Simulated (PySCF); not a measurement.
# BBrClF (bromochlorofluoroborane) at MP2/3-21G

What is the vertical ionisation energy of BBrClF (bromochlorofluoroborane) at MP2/3-21G? The job is set up through a Python script.

The results are computed with PySCF 2.14.0.

### 1 The system as given

The species is BBrClF (4 atoms), meant as a singlet with charge 0. As SMILES, `FB(Cl)Br`. The shape is that of a PBE0-D4/def2-TZVP optimisation.

Bond lengths: F1–B2 1.309 Å, B2–Cl3 1.737 Å, B2–Br4 1.903 Å. Angles: F1–B2–Cl3 119.4°, F1–B2–Br4 119.0°, Cl3–B2–Br4 121.6°.

### 2 The energy at MP2/3-21G

Contents of run.py:

```python
from pyscf import gto, mp

mol = gto.M(
    atom='''
F     -0.037800    -1.335000    -0.542400
B      0.000500    -0.136300    -0.018100
Cl    -0.369900     0.071000     1.666000
Br     0.462600     1.340100    -1.125800
''',
    verbose=4,
    spin=0,
    basis='3-21g',
    max_memory=1860,
)

mf = mol.RHF()
mf.conv_tol = 1e-10
mf.kernel()
if not mf.converged:
    mf = mf.newton().run(mf.mo_coeff, mf.mo_occ)

pt = mp.MP2(mf, frozen=16).run()
etot = pt.e_tot
print(f'total energy: {etot:.8f} hartree')
```

Run with:

```console
$ OMP_NUM_THREADS=1 python run.py
```

Output:

```text
PySCF version 2.14.0

[INPUT] num. atoms = 4
[INPUT] num. electrons = 66
[INPUT] charge = 0
[INPUT] spin (= nelec alpha-beta = 2S) = 0
[INPUT] symmetry False subgroup None
[INPUT] Mole.unit = angstrom
[INPUT] Symbol           X                Y                Z      unit          X                Y                Z       unit  Magmom
[INPUT]  1 F     -0.037800000000  -1.335000000000  -0.542400000000 AA   -0.071431647509  -2.522784376294  -1.024987449964 Bohr   0.0
[INPUT]  2 B      0.000500000000  -0.136300000000  -0.018100000000 AA    0.000944863062  -0.257569670778  -0.034204042855 Bohr   0.0
[INPUT]  3 Cl    -0.369900000000   0.071000000000   1.666000000000 AA   -0.699009693477   0.134170554844   3.148283723525 Bohr   0.0
[INPUT]  4 Br     0.462600000000   1.340100000000  -1.125800000000 AA    0.874187305224   2.532421979530  -2.127453671035 Bohr   0.0

nuclear repulsion = 282.415823585322
number of shells = 27
number of NR pGTOs = 111
number of NR cGTOs = 53
basis = 3-21g
ecp = {}

******** <class 'pyscf.scf.hf.RHF'> ********
method = RHF
initial guess = minao
damping factor = 0
level_shift factor = 0
DIIS = <class 'pyscf.scf.diis.CDIIS'>
diis_start_cycle = 1
diis_space = 8
diis_damp = 0
SCF conv_tol = 1e-10
SCF conv_tol_grad = None
SCF max_cycles = 50
direct_scf = True
direct_scf_tol = 1e-13
Set gradient conv threshold to 1e-05
Initial guess from minao.
init E= -3138.39990577953
  HOMO = -0.418248225938503  LUMO = 0.0752322763413766  gap/eV = 13.42829
cycle= 1 E= -3140.8298385465  delta_E= -2.43  |g|= 0.538  |ddm|=    2
  HOMO = -0.430261615459649  LUMO = 0.0251649321268048  gap/eV = 12.39279
cycle= 2 E= -3140.90409068639  delta_E= -0.0743  |g|= 0.262  |ddm|= 0.917
  HOMO = -0.440380162509001  LUMO = 0.0883101504436055  gap/eV = 14.38640
cycle= 3 E= -3140.91839240773  delta_E= -0.0143  |g|= 0.0356  |ddm|= 0.268
  HOMO = -0.440576496849239  LUMO = 0.0979038146049711  gap/eV = 14.65280
cycle= 4 E= -3140.91873390617  delta_E= -0.000341  |g|= 0.0109  |ddm|= 0.0439
  HOMO = -0.439337477113265  LUMO = 0.0960199428115445  gap/eV = 14.56782
cycle= 5 E= -3140.91877635135  delta_E= -4.24e-05  |g|= 0.00159  |ddm|= 0.0209
  HOMO = -0.439739141403427  LUMO = 0.0958583183135144  gap/eV = 14.57435
cycle= 6 E= -3140.91877768144  delta_E= -1.33e-06  |g|= 0.000425  |ddm|= 0.00357
  HOMO = -0.439719090309137  LUMO = 0.0959548858893231  gap/eV = 14.57643
cycle= 7 E= -3140.91877781082  delta_E= -1.29e-07  |g|= 0.00012  |ddm|= 0.00116
  HOMO = -0.439689528671335  LUMO = 0.0959722638657223  gap/eV = 14.57610
cycle= 8 E= -3140.91877782307  delta_E= -1.22e-08  |g|= 2.84e-05  |ddm|= 0.000404
  HOMO = -0.439695197150271  LUMO = 0.095969532775555  gap/eV = 14.57618
cycle= 9 E= -3140.91877782383  delta_E= -7.63e-10  |g|= 7.57e-06  |ddm|= 9.73e-05
  HOMO = -0.43969359356704  LUMO = 0.0959703977054609  gap/eV = 14.57616
cycle= 10 E= -3140.91877782389  delta_E= -5.64e-11  |g|= 1.78e-06  |ddm|= 2.88e-05
  HOMO = -0.439693940900443  LUMO = 0.0959702809441523  gap/eV = 14.57617
Extra cycle  E= -3140.9187778239  delta_E= -1.09e-11  |g|= 8.08e-07  |ddm|= 3.71e-06
converged SCF energy = -3140.9187778239

******** <class 'pyscf.mp.mp2.RMP2'> ********
nocc = 17, nmo = 37
frozen orbitals 16
E(RMP2) = -3141.17338374013  E_corr = -0.254605916234537
E(SCS-RMP2) = -3141.16645451804  E_corr = -0.247676694146187
E_corr(same-spin) = -0.0667504676945269
E_corr(oppo-spin) = -0.18785544854001
total energy: -3141.17338374 hartree
```

Wall time 0.99 s (1 thread of Arm Neoverse V1, shared host); peak memory 0.13 GiB.

### 3 The doublet cation at the same level

Contents of input.py:

```python
from pyscf import gto, mp

mol = gto.M(
    atom='F -0.037800 -1.335000 -0.542400; B 0.000500 -0.136300 -0.018100; Cl -0.369900 0.071000 1.666000; Br 0.462600 1.340100 -1.125800',
    max_memory=1860,
    spin=1,
    verbose=4,
    basis='3-21g',
    charge=1,
)

mf = mol.UHF()
mf.conv_tol = 1e-10
mf.kernel()
if not mf.converged:
    mf = mf.newton().run(mf.mo_coeff, mf.mo_occ)

pt = mp.MP2(mf, frozen=16).run()
e_final = pt.e_tot
print('E = %.10f Eh' % e_final)
```

Run with:

```console
$ OMP_NUM_THREADS=1 python input.py
```

Output:

```text
PySCF version 2.14.0

[INPUT] num. atoms = 4
[INPUT] num. electrons = 65
[INPUT] charge = 1
[INPUT] spin (= nelec alpha-beta = 2S) = 1
[INPUT] symmetry False subgroup None
[INPUT] Mole.unit = angstrom
[INPUT] Symbol           X                Y                Z      unit          X                Y                Z       unit  Magmom
[INPUT]  1 F     -0.037800000000  -1.335000000000  -0.542400000000 AA   -0.071431647509  -2.522784376294  -1.024987449964 Bohr   0.0
[INPUT]  2 B      0.000500000000  -0.136300000000  -0.018100000000 AA    0.000944863062  -0.257569670778  -0.034204042855 Bohr   0.0
[INPUT]  3 Cl    -0.369900000000   0.071000000000   1.666000000000 AA   -0.699009693477   0.134170554844   3.148283723525 Bohr   0.0
[INPUT]  4 Br     0.462600000000   1.340100000000  -1.125800000000 AA    0.874187305224   2.532421979530  -2.127453671035 Bohr   0.0

nuclear repulsion = 282.415823585322
number of shells = 27
number of NR pGTOs = 111
number of NR cGTOs = 53
basis = 3-21g
ecp = {}

******** <class 'pyscf.scf.uhf.UHF'> ********
method = UHF
initial guess = minao
damping factor = 0
level_shift factor = 0
DIIS = <class 'pyscf.scf.diis.CDIIS'>
diis_start_cycle = 1
diis_space = 8
diis_damp = 0
SCF conv_tol = 1e-10
SCF conv_tol_grad = None
SCF max_cycles = 50
direct_scf = True
direct_scf_tol = 1e-13
number electrons alpha = 33  beta = 32
Set gradient conv threshold to 1e-05
init E= -3138.39990577953
[... the frontier-level lines of each cycle are left out ...]

cycle= 1 E= -3140.39412507649  delta_E= -1.99  |g|= 0.407  |ddm|= 1.53
cycle= 2 E= -3140.49023669177  delta_E= -0.0961  |g|= 0.21  |ddm|= 0.683
cycle= 3 E= -3140.50846214693  delta_E= -0.0182  |g|= 0.046  |ddm|= 0.197
cycle= 4 E= -3140.51157235336  delta_E= -0.00311  |g|= 0.0219  |ddm|= 0.0878
cycle= 5 E= -3140.51365357424  delta_E= -0.00208  |g|= 0.0146  |ddm|= 0.0847
cycle= 6 E= -3140.51500414001  delta_E= -0.00135  |g|= 0.00909  |ddm|= 0.0852
cycle= 7 E= -3140.51554913669  delta_E= -0.000545  |g|= 0.00481  |ddm|= 0.0687
cycle= 8 E= -3140.51566111074  delta_E= -0.000112  |g|= 0.00362  |ddm|= 0.0249
cycle= 9 E= -3140.51572858858  delta_E= -6.75e-05  |g|= 0.0017  |ddm|= 0.0241
cycle= 10 E= -3140.51574961452  delta_E= -2.1e-05  |g|= 0.000682  |ddm|= 0.0131
cycle= 11 E= -3140.51575287677  delta_E= -3.26e-06  |g|= 0.000174  |ddm|= 0.00611
cycle= 12 E= -3140.51575298212  delta_E= -1.05e-07  |g|= 7.78e-05  |ddm|= 0.000893
cycle= 13 E= -3140.51575299329  delta_E= -1.12e-08  |g|= 3.43e-05  |ddm|= 0.000247
cycle= 14 E= -3140.51575299624  delta_E= -2.95e-09  |g|= 1.15e-05  |ddm|= 0.000154
cycle= 15 E= -3140.51575299659  delta_E= -3.46e-10  |g|= 4.32e-06  |ddm|= 5.39e-05
cycle= 16 E= -3140.51575299664  delta_E= -5.09e-11  |g|= 1.32e-06  |ddm|= 2.02e-05
Extra cycle  E= -3140.51575299664  delta_E= -6.82e-12  |g|= 7.8e-07  |ddm|= 2.85e-06
converged SCF energy = -3140.51575299664  <S^2> = 0.75258706  2S+1 = 2.0025854

******** <class 'pyscf.mp.ump2.UMP2'> ********
nocc = (np.int64(17), np.int64(16)), nmo = (37, 37)
frozen orbitals 16
E(UMP2) = -3140.76812436059  E_corr = -0.25237136394601
E(SCS-UMP2) = -3140.76104823548  E_corr = -0.245295238832039
E_corr(same-spin) = -0.0664043052728918
E_corr(oppo-spin) = -0.185967058673118
E = -3140.7681243606 Eh
```

Wall time 1.2 s (1 thread of Arm Neoverse V1, shared host); peak memory 0.13 GiB.

### 4 Summary of results

At MP2/3-21G, 16 core orbitals frozen:

| quantity | value |
| --- | --- |
| singlet BBrClF: total energy | -3141.17338 Eh |
| singlet BBrClF: dipole moment (Hartree–Fock density) | 0.46 D |
| singlet BBrClF: HOMO energy (Hartree–Fock orbitals) | -11.96 eV |
| singlet BBrClF: LUMO energy (Hartree–Fock orbitals) | 2.61 eV |
| singlet BBrClF: HOMO–LUMO gap (Hartree–Fock orbitals) | 14.58 eV |
| singlet BBrClF: correlation energy (16 core orbitals frozen) | -254.6 mEh |
| doublet cation: total energy | -3140.76812 Eh |
| doublet cation: HOMO energy (Hartree–Fock orbitals) (highest over α and β) | -18.91 eV |
| doublet cation: LUMO energy (Hartree–Fock orbitals) (lowest over α and β) | -9.97 eV |
| doublet cation: correlation energy (16 core orbitals frozen) | -252.4 mEh |
| doublet cation: ⟨S²⟩ of the reference determinant | 0.753 |
| vertical ionisation energy (to the doublet cation) | 11.028 eV |

In words: The vertical ionisation energy comes to 11.03 eV (1064 kJ/mol). Mulliken charges (doublet cation) of the mean-field density run from -0.26 on F1 to +0.65 on Br4; they depend strongly on the basis.
